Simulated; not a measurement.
Time against size: CCSD(T), alkane series in cc-pvdz, on 1 × GB200

All times were clocked for whole runs of the program, start-up included, one run at a time with no other job on the machine: a node with four NVIDIA GB200 cards and 144 Grace (Neoverse V2) cores. Times and memory are rounded to two significant figures, and ratios are formed from the unrounded values. A row is a single run, so small differences between rows aren't established. System services beside the runs took up to 4 cores (rounded up). Runs with a thread on every core shared the cores with them. Precision is the program's default, which can work at lower precision in parts of a run. Card memory is the largest of readings taken every 0.4 s, so short peaks can be missed, and it isn't given for runs under about 3 s. It shows what a run took, which needn't be the least that it can run in: the program holds more work at once where threads and free memory allow. The program fits or factors the two-electron integrals of a Gaussian basis by default. It has two schemes, and a run can build a set of factors by either or by both: the log gives each set's size, with a bound on the integrals' error for one scheme and none for the other.

The smallest member is CH4 (alkane series). Its input:

```yaml
crystal:
  periodic: [false, false, false]
  atoms:
    - { symbol: C, position_ang: [0.0000, 0.0000, 0.0000] }
    - { symbol: H, position_ang: [0.0000, -0.6351, 0.8924] }
    - { symbol: H, position_ang: [0.0000, -0.6351, -0.8924] }
    - { symbol: H, position_ang: [-0.9131, 0.6044, 0.0000] }
    - { symbol: H, position_ang: [0.9131, 0.6044, 0.0000] }
basis:
  gaussian: { orbitals: cc-pvdz }
correlation: { method: ccsd_t }
```

Command, without the flags for output files and display:

```bash
dft run input.yaml --backend cuda --devices 1
```

```csv
formula,electrons,basis functions,integral factors,SCF iterations,threads,wall time,stage clocks,of them the mean-field stage,outside them,CPU time,host memory (GiB),fullest card (GiB)
CH4,10,34,301 (error up to 8.7e-4 eV),15,144,0.96 s,0.38 s,0.28 s,0.58 s,13 s,0.93,
C2H6,18,58,518 (error up to 1.1e-3 eV),17,144,1.1 s,0.48 s,0.33 s,0.63 s,16 s,0.95,
C3H8,26,82,737 (error up to 1.1e-3 eV),17,144,1.2 s,0.51 s,0.35 s,0.68 s,18 s,0.93,
C4H10,34,106,952 (error up to 1.1e-3 eV),19,144,2.2 s,1.6 s,1.4 s,0.60 s,89 s,0.85,
C5H12,42,130,1169 (error up to 1.1e-3 eV),19,144,2.1 s,1.4 s,1.2 s,0.66 s,87 s,0.92,
C8H18,66,202,1820 (error up to 1.1e-3 eV),19,144,2.8 s,2.2 s,1.6 s,0.65 s,110 s,0.96,
C10H22,82,250,2254 (error up to 1.1e-3 eV),19,144,4.1 s,3.3 s,1.7 s,0.78 s,2.0 min,0.93,14
C12H26,98,298,2688 (error up to 1.1e-3 eV),19,144,6.0 s,5.2 s,2.0 s,0.77 s,2.2 min,0.93,24
```

The stage clocks are the program's own, summed: the mean-field stage and the correlated steps. The mean-field stage is one clock over all work up to the reference state: integrals, SCF, tests for a lower state where a run makes them, the wait for a card to open. The correlated steps include the solver's set-up. Outside lie the rest of start-up and exit.

SCF iterations count the mean-field evaluations that the program logged over all starts and steps, those after a first convergence included. Correlated methods freeze the cores.

Of the smallest member's 0.96 s, 0.58 s lies outside the stage clocks, so the wall time grows less with size than the clocked work: from 34 to 298 basis functions the wall time changes by a factor of 6.2, and the time on the stage clocks by 14. The smallest member has under 2 s on the stage clocks, so these factors are rough.

From 34 to 298 basis functions the correlated steps go from 0.10 s to 3.2 s, and the mean-field stage from 0.28 s to 2.0 s.

The time of the mean-field stage doesn't rise smoothly along this series. The cause wasn't traced.

In 7 of these rows the mean-field stage takes more than half of the clocked time, so the total doesn't show how the correlated steps alone grow.

**Question.** How long does the member with 154 basis functions take (C6H14)?

**Answer.** 2.8 s, in 19 SCF iterations, with 0.93 GiB of host memory. Of the wall time 2.0 s is on the stage clocks and 0.77 s outside. The mean-field stage takes 1.7 s, the correlated steps 0.35 s, of them CCSD cycles 0.13 s and (T) 0.072 s. The mean-field stage holds the wait for the card to open, which has no clock of its own, so a stage this short says little about the card's speed.
